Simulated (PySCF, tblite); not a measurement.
# C4H9FSeSi: geometry, infrared bands and NMR shifts

What infrared bands and NMR shifts should C4H9FSeSi (`C[C@@]1([SiH3])[Se]C[C@H]1F`) show?

Computed with tblite 0.8.0 and PySCF 2.14.0, with density-fitted response routines of our own, on a single molecule in the gas phase. Atoms are numbered from 0 throughout.

### 1 Starting geometry

16 atoms, charge 0, multiplicity 1; geometry from: force field or distance geometry start.

Bonds of the start (Å): C0–C1 1.52, C1–Si2 1.83, C1–Se3 1.93, Se3–C4 1.93, C4–C5 1.50, C5–F6 1.39, C5–C1 1.49, C0–H7 1.11, C0–H8 1.10, C0–H9 1.12, Si2–H10 1.47, Si2–H11 1.48, Si2–H12 1.45, C4–H13 1.11, C4–H14 1.10, C5–H15 1.08.

### 2 Geometry optimisation with GFN2-xTB

Job settings and geometry (Å):

```
{"job": {"kind": "relax", "xc": "GFN2-xTB", "basis": "xTB"}, "charge": 0, "multiplicity": 1}
C      1.460100    -0.802000     0.672200
C      0.142000    -0.165600     0.272600
Si    -0.781900    -1.281200    -0.842900
Se    -0.976000     0.469300     1.710900
C     -1.118000     1.489100     0.081100
C      0.349200     1.255100    -0.121100
F      1.041400     1.914300     0.892700
H      2.282000    -0.215900     0.199800
H      1.588200    -0.922000     1.759600
H      1.512500    -1.829500     0.240400
H     -2.187200    -0.901100    -1.065500
H     -0.828700    -2.610600    -0.190700
H     -0.174900    -1.478700    -2.141800
H     -1.314600     2.557200     0.317200
H     -1.770500     1.075200    -0.697600
H      0.768800     1.455400    -1.098300
```

On the command line:

```bash
> OMP_NUM_THREADS=1 python probes_run.py task.json out
```

One launch serves the whole session: the jobs run in the order shown.

What it wrote:

```text
step      E/eV     max force
  0    -618.40744    3.165
  1    -618.78239    1.486
  2    -618.95811    1.078
  3    -619.06381    0.818
  4    -619.14396    0.645
  5    -619.18507    0.567
  6    -619.21121    0.428
  7    -619.23213    0.352
  8    -619.24850    0.361
  9    -619.26223    0.300
 10    -619.27493    0.289
 11    -619.28961    0.301
 12    -619.30650    0.385
 13    -619.32220    0.338
 14    -619.33654    0.298
 15    -619.35085    0.309
 16    -619.36462    0.336
 17    -619.37822    0.253
 18    -619.39105    0.278
 19    -619.40085    0.227
 20    -619.40932    0.250
 21    -619.41851    0.229
 22    -619.42734    0.241
 23    -619.43567    0.261
 24    -619.44262    0.187
 25    -619.44756    0.169
 26    -619.45115    0.207
 27    -619.45483    0.221
 28    -619.45905    0.176
 29    -619.46460    0.139
 30    -619.46823    0.135
 31    -619.47179    0.128
 32    -619.47437    0.136
 33    -619.47629    0.119
 34    -619.47785    0.102
 35    -619.47941    0.118
 36    -619.48152    0.134
 37    -619.48459    0.121
 38    -619.48730    0.135
 39    -619.49054    0.157
 40    -619.49419    0.160
 41    -619.49890    0.155
 42    -619.50503    0.210
 43    -619.51263    0.246
 44    -619.51803    0.266
 45    -619.49700    0.544
 46    -619.52437    0.166
 47    -619.52663    0.122
 48    -619.52974    0.098
 49    -619.53434    0.181
 50    -619.53771    0.167
 51    -619.54437    0.150
 52    -619.54759    0.140
 53    -619.55235    0.154
 54    -619.55568    0.161
 55    -619.55911    0.171
 56    -619.56145    0.234
 57    -619.56497    0.125
 58    -619.56783    0.110
 59    -619.56988    0.106
 60    -619.57188    0.103
 61    -619.57391    0.110
 62    -619.57531    0.085
 63    -619.57630    0.086
 64    -619.57721    0.079
 65    -619.57823    0.088
 66    -619.57931    0.074
 67    -619.58015    0.075
 68    -619.58064    0.049
 69    -619.58094    0.038
 70    -619.58118    0.032
 71    -619.58138    0.031
 72    -619.58159    0.037
 73    -619.58177    0.033
 74    -619.58193    0.032
 75    -619.58204    0.029
 76    -619.58214    0.023
 77    -619.58225    0.026
 78    -619.58239    0.032
 79    -619.58254    0.034
 80    -619.58269    0.031
 81    -619.58283    0.035
 82    -619.58302    0.044
 83    -619.58327    0.050
 84    -619.58362    0.057
 85    -619.58402    0.051
 86    -619.58441    0.059
 87    -619.58491    0.070
 88    -619.58547    0.075
 89    -619.58669    0.108
 90    -619.58948    0.143
 91    -619.59175    0.140
 92    -619.59069    0.269
 93    -619.57845    0.594
 94    -619.59766    0.170
 95    -619.59989    0.101
 96    -619.60316    0.103
 97    -619.60056    0.360
 98    -619.60771    0.092
 99    -619.60948    0.087
100    -619.61297    0.163
101    -619.61459    0.089
102    -619.61620    0.126
103    -619.61796    0.129
104    -619.61886    0.086
105    -619.61975    0.110
106    -619.62103    0.071
107    -619.62248    0.063
108    -619.62342    0.059
109    -619.62395    0.057
110    -619.62425    0.043
111    -619.62452    0.039
112    -619.62480    0.042
113    -619.62503    0.031
114    -619.62521    0.037
115    -619.62538    0.031
116    -619.62555    0.027
117    -619.62570    0.031
118    -619.62583    0.025
119    -619.62593    0.023
120    -619.62602    0.023
121    -619.62609    0.021
122    -619.62617    0.021
123    -619.62623    0.019
124    -619.62628    0.015
125    -619.62632    0.012
126    -619.62635    0.013
127    -619.62638    0.015
128    -619.62641    0.013
129    -619.62643    0.009
```

Relaxation path: (not every step is listed)

```
step  energy from step 0 (eV)  largest force (eV/Å)
   0                   0.0000                3.1652
   1                  -0.3750                1.4860
   2                  -0.5507                1.0775
   3                  -0.6564                0.8185
   4                  -0.7365                0.6453
   5                  -0.7776                0.5670
   6                  -0.8038                0.4275
   7                  -0.8247                0.3519
   8                  -0.8411                0.3606
  19                  -0.9934                0.2265
  30                  -1.0608                0.1347
  41                  -1.0915                0.1549
  52                  -1.1402                0.1403
  63                  -1.1689                0.0862
  74                  -1.1745                0.0316
  85                  -1.1766                0.0508
  96                  -1.1957                0.1030
 107                  -1.2150                0.0626
 118                  -1.2184                0.0249
 124                  -1.2188                0.0146
 125                  -1.2189                0.0122
 126                  -1.2189                0.0133
 127                  -1.2189                0.0147
 128                  -1.2190                0.0127
 129                  -1.2190                0.0093
```

Close pairs (by a distance rule), those that changed most:

```
   bond  before (Å)  after (Å)  change (Å)
 C1–Se3       1.929      2.035      +0.106
 C1–Si2       1.828      1.912      +0.084
 Se3–C4       1.928      1.979      +0.051
  C1–C5       1.489      1.534      +0.046
  C0–H9       1.116      1.088      -0.027
  C0–H7       1.115      1.090      -0.025
 C4–H13       1.111      1.089      -0.022
Si2–H11       1.482      1.461      -0.020
```

The next job starts from the end point, and lists it.

### 3 Infrared spectrum with GFN2-xTB

Job settings and geometry (Å):

```
{"job": {"kind": "ir", "xc": "GFN2-xTB", "basis": "xTB"}, "charge": 0, "multiplicity": 1}
C      1.217747    -0.603398     0.874585
C     -0.039907    -0.325176     0.076517
Si    -0.423069    -1.669219    -1.228850
Se    -1.591898     0.048597     1.339081
C     -0.838221     1.781013     0.750357
C     -0.115834     1.126492    -0.414330
F      1.113751     1.685096    -0.681346
H      2.078641    -0.606859     0.206357
H      1.386200     0.155888     1.638104
H      1.149993    -1.574515     1.361111
H     -1.636898    -1.263696    -1.936528
H     -0.608720    -2.926971    -0.509000
H      0.720668    -1.728710    -2.138774
H     -0.148827     2.165065     1.501259
H     -1.580595     2.533592     0.494131
H     -0.690629     1.211745    -1.344085
```

What it wrote:

```text
mode    cm-1     km/mol
  1      82.3      2.78
  2      95.3      1.74
  3     135.5      1.30
  4     191.8      0.78
  5     216.1      0.76
  6     233.9      2.35
  7     264.8      1.89
  8     322.5      6.71
  9     341.2      2.71
 10     444.6      0.26
 11     501.3     41.08
 12     551.8     51.91
 13     607.2      9.63
 14     613.7     12.35
 15     719.8      3.93
 16     753.0    177.54
 17     764.0    148.73
 18     778.6    411.51
 19     842.3     18.49
 20     895.7     18.35
 21     989.3     37.29
 22    1037.0     72.88
 23    1059.5     21.87
 24    1076.9     13.14
 25    1135.5      4.88
 26    1144.5      7.34
 27    1168.8      9.95
 28    1270.5      3.34
 29    1306.8     12.23
 30    1406.8      7.69
 31    1425.8      8.41
 32    1482.4      4.44
 33    1485.5      6.59
 34    2276.8    139.65
 35    2281.2    323.92
 36    2293.6    289.38
 37    2918.3     36.39
 38    2986.7      6.28
 39    2998.3     18.78
 40    3002.6     28.82
 41    3010.9     15.46
 42    3025.9     15.32
```

The strongest bands and the atoms that carry them (share of the mass-weighted mode):

```
cm⁻¹  km/mol                                atoms
 552    51.9         H10 47 %, H11 30 %, Si2 10 %
 753   177.5                   H11 55 %, H12 34 %
 764   148.7                   H10 54 %, H12 32 %
 779   411.5         H10 34 %, H11 27 %, H12 27 %
1037    72.9  H7 21 %, C5 14 %, C0 13 %, H14 12 %
2277   139.7                   H12 70 %, H10 22 %
2281   323.9                   H10 69 %, H12 25 %
2294   289.4                             H11 89 %
```

### 4 Nuclear shieldings: PBE0/pcSseg-1

The job, as its differences from that of step 3:

```diff
@@ -1,2 +1,2 @@
-{"job": {"kind": "ir", "xc": "GFN2-xTB", "basis": "xTB"}, "charge": 0, "multiplicity": 1}
+{"job": {"kind": "nmr", "xc": "PBE0", "basis": "pcSseg-1"}, "charge": 0, "multiplicity": 1}
 C      1.217747    -0.603398     0.874585
```

With the program's defaults for keys left out, this is: GIAO PBE0/pcSseg-1 NMR shielding, non-relativistic, gas phase.

What it wrote:

```text
coarse grid: 62016 points
cycle   1  E = -2947.6627084242  dE = -3.575e-01  |g| = 8.110e-01  |ddm| = 3.752e+00
cycle   2  E = -2947.6371996551  dE =  2.551e-02  |g| = 7.663e-01  |ddm| = 8.674e-01
cycle   3  E = -2947.7098939862  dE = -7.269e-02  |g| = 1.978e-01  |ddm| = 6.680e-01
cycle   4  E = -2947.7160547896  dE = -6.161e-03  |g| = 3.407e-02  |ddm| = 1.783e-01
cycle   5  E = -2947.7162184343  dE = -1.636e-04  |g| = 8.204e-03  |ddm| = 3.386e-02
cycle   6  E = -2947.7162338996  dE = -1.547e-05  |g| = 1.958e-03  |ddm| = 9.210e-03
cycle   7  E = -2947.7162346622  dE = -7.627e-07  |g| = 7.690e-04  |ddm| = 2.500e-03
final grid: 129784 points
cycle   8  E = -2947.7162148025  dE =  1.149e-07  |g| = 1.177e-03  |ddm| = 3.501e-03
cycle   9  E = -2947.7162142393  dE =  5.632e-07  |g| = 1.878e-03  |ddm| = 2.978e-03
cycle  10  E = -2947.7162151607  dE = -9.214e-07  |g| = 1.216e-04  |ddm| = 1.878e-03
cycle  11  E = -2947.7162151645  dE = -3.780e-09  |g| = 2.016e-05  |ddm| = 1.402e-04
cycle  12  E = -2947.7162151646  dE = -9.504e-11  |g| = 5.999e-06  |ddm| = 2.859e-05
converged SCF energy = -2947.7162151646

GIAO shielding tensors (ppm)
atom      isotropic    diamagn.    paramagn.     s11        s22        s33       span
  0 C      162.860     245.200     -82.340    142.433    164.953    181.194     38.761
  1 C      132.622     251.376    -118.754    101.135    120.382    176.348     75.214
  2 Si     402.640     880.136    -477.496    349.528    396.592    461.798    112.270
  3 Se    1531.539    2999.980   -1468.441    551.559   1745.042   2298.014   1746.454
  4 C      152.565     250.590     -98.025    129.059    141.333    187.302     58.244
  5 C       96.472     241.011    -144.539     66.422     81.922    141.072     74.650
  6 F      334.639     473.363    -138.724    227.902    368.038    407.978    180.077
  7 H       29.767      29.839      -0.072     25.135     26.707     37.459     12.325
  8 H       29.347      29.977      -0.630     24.981     28.293     34.769      9.788
  9 H       29.824      29.847      -0.023     26.342     27.542     35.589      9.247
 10 H       27.595      29.275      -1.679     23.789     26.709     32.288      8.500
 11 H       27.909      29.240      -1.331     24.427     26.023     33.278      8.851
 12 H       27.489      29.120      -1.631     23.663     25.538     33.267      9.605
 13 H       27.691      29.937      -2.246     23.786     25.441     33.846     10.061
 14 H       28.333      29.174      -0.841     23.778     25.322     35.899     12.121
 15 H       26.179      30.380      -4.202     23.469     26.923     28.144      4.675
```

Run time: 79 s. Hardware: 1 thread of Arm Neoverse N1, shared host; peak memory 0.81 GiB.

Shifts follow as δ = σ(reference) − σ, with reference shieldings (ppm) from runs at the same level and on the same kind of geometry: 1H TMS 31.72, 13C TMS 186.9, 29Si TMS 349.2, 19F CFCl3 170.9, 77Se Me2Se 1758. The references are single molecules in the gas phase, so shifts against H2O, NH3, PH3, H3PO4 or CFCl3 are not on the usual liquid scales and can be off by tens of ppm. Atoms listed in one row are averaged.

```
        atoms                                       environment  σ (ppm)  δ (ppm)
           C5                                sp3 CH bonded to F     96.5     90.5
           C1  fully substituted sp3 carbon bonded to Se and Si    132.6     54.3
           C4                              sp3 CH2 bonded to Se    152.6     34.4
           C0                                     methyl carbon    162.9     24.1
          H15                 hydrogen on an sp3 CH bonded to F    26.18     5.54
H10, H11, H12                 hydrogen on a silicon bonded to C    27.66     4.05
          H13               hydrogen on an sp3 CH2 bonded to Se    27.69     4.03
          H14               hydrogen on an sp3 CH2 bonded to Se    28.33     3.38
   H7, H8, H9                       hydrogen on a methyl carbon    29.65     2.07
          Si2                          silicon bonded to C, 3 H    402.6    -53.5
          Se3      selenium bonded to 2 C, in a 4-membered ring     1532      227
           F6                         fluorine on an sp3 carbon    334.6   -163.7
```

Charges from the same density, by scheme (e):

```
atoms  Mulliken    IAO  Hirshfeld  ESP fit
   C0     -0.10  -0.41      -0.13    -0.69
   C1     -0.77  -0.31      -0.08     0.05
  Si2      0.58   0.59       0.30     0.37
  Se3     -0.07   0.07       0.03    -0.10
   C4     -0.20  -0.37      -0.09    -0.32
   C5      0.30   0.18       0.05    -0.02
   F6     -0.32  -0.32      -0.11    -0.16
```

Mayer bond orders: C0–C1 0.96, C1–Si2 0.83, C1–Se3 1.02, Se3–C4 1.01, C4–C5 1.00, C5–F6 0.89, C5–C1 0.92.

Ring of atoms C1, Se3, C4, C5: NICS(0) -7.6, NICS(1) -1.9, NICS(1)zz 3.7 ppm (means of both faces; NICS(1) differs between them: -3.6 and -0.2).

Orbitals, density, ELF and potential are computed afterwards from the orbital file.

Frontier orbitals at PBE0/pcSseg-1, with the share of their density that lies nearest to each atom:

```
orbital  energy (eV)                     lies on
   HOMO        -6.38                    Se3 80 %
   LUMO        -0.79  Se3 48 %; C1 21 %; C4 10 %
```

ELF in a plane through or near 8 of the atoms.

Ten even steps from ' ' (0.00) to '@' (1.00):
```
                                                        
                                                        
                ..--::                                  
              ++@@@@@@##::                              
            --@@@@@@@@@@++                              
            --@@@@@@@@@@==            ..####++          
          ..::**%%@@@@%%..          ..%%@@@@@@**        
          ..::....::::==..    ....::==@@@@@@@@##        
        ::==++  %%##::####++++--==##==--%%%%**::        
        ::++**==..  --@@**::**++==##::..**++::          
        ..--++++::--++##::::====..--**@@@@@@%%::        
          ......    ..==%%%%##::    ==@@@@@@@@==        
                  ..==**::::****==    ++@@@@##          
                ..**%%%%::--%%@@@@++    ....            
                ::**%%%%****@@@@@@@@==                  
                  --++++----**@@@@%%::                  
                              ::::                      
                                                        
                                                        
                                                        
```
The map spans 10.8 Å across and 9.7 Å up, centred on the molecule. Atoms in the plane (x, y in Å): C0 (-0.4, -1.6), C1 (-0.3, -0.1), Si2 (-1.9, 0.8), C4 (2.0, 0.4), H8 (0.6, -2.1), H10 (-1.7, 2.3), H13 (2.6, -0.5), H14 (2.7, 1.3).

log10 of the density (e/Å³) in the same plane.

Ten even steps from '0' (-4.0) to '9' (1.6):
```
0000000000000000000000000000
0000000011110000000000000000
0000011223222100000000000000
0000122344433211100000000000
0001223456554322222222210000
0001234567754333333444321000
0012344567665444445565532100
0112345677665555566676542100
0123455699766666677776542100
0123455677677776677876542100
0112345555667876666776542100
0012334445567776555676532100
0001222345567776544454421000
0000112245678877654333210000
0000001235566667643211000000
0000000134455555543100000000
0000000012333333321000000000
0000000001122222110000000000
0000000000000000000000000000
0000000000000000000000000000
```
The map spans 10.8 Å across and 9.7 Å up, centred on the molecule. Atoms in the plane (x, y in Å): C0 (-0.4, -1.6), C1 (-0.3, -0.1), Si2 (-1.9, 0.8), C4 (2.0, 0.4), H8 (0.6, -2.1), H10 (-1.7, 2.3), H13 (2.6, -0.5), H14 (2.7, 1.3).

On the surface of density 0.002 e/bohr³ the electrostatic potential runs from -0.86 V near F6 to 1.11 V near H11.

### 5 What came out

```
                                                              quantity                             value
                             strongest single infrared mode (GFN2-xTB)              779 cm⁻¹, 412 km/mol
                                          zero-point energy (GFN2-xTB)                     71.7 kcal/mol
                                13C shifts against TMS (PBE0/pcSseg-1)        90.5, 54.3, 34.4, 24.1 ppm
1H shifts against TMS (PBE0/pcSseg-1, means over atoms taken as alike)  5.54, 4.05, 4.03, 3.38, 2.07 ppm
                               29Si shifts against TMS (PBE0/pcSseg-1)                         -53.5 ppm
                             77Se shifts against Me2Se (PBE0/pcSseg-1)                           227 ppm
                              19F shifts against CFCl3 (PBE0/pcSseg-1)                        -163.7 ppm
                                 surface potential, least and greatest                -0.86 V and 1.11 V
```

**Reading.** Over 129 steps the energy fell by 1.219 eV; of the close pairs, C1–Se3 changed most, 1.929 to 2.035 Å. No mode is imaginary among the 42: a minimum at this level. The strongest single mode, at 779 cm⁻¹, has its largest shares on H10, H11 and H12 (the list is cut at 3 atoms). Unscaled tight-binding wavenumbers are off by several per cent, some by more. Its intensities can rank the bands wrongly. The most deshielded carbon is C5 (sp3 CH bonded to F), at 90.5 ppm: deshielded by the electronegative neighbour. The most deshielded hydrogen is H15 (hydrogen on an sp3 CH bonded to F), at 5.54 ppm: its carbon carries F, an electronegative neighbour. At PBE0/pcSseg-1: The largest span, 1746 ppm, is at Se3, where the paramagnetic term is -1468 ppm. By nearest atom (PBE0/pcSseg-1), the HOMO sits on Se3 80 % and the LUMO on Se3 48 %; C1 21 %. Spin-orbit coupling is left out, which matters for shieldings and couplings at and beside the heavy atoms.
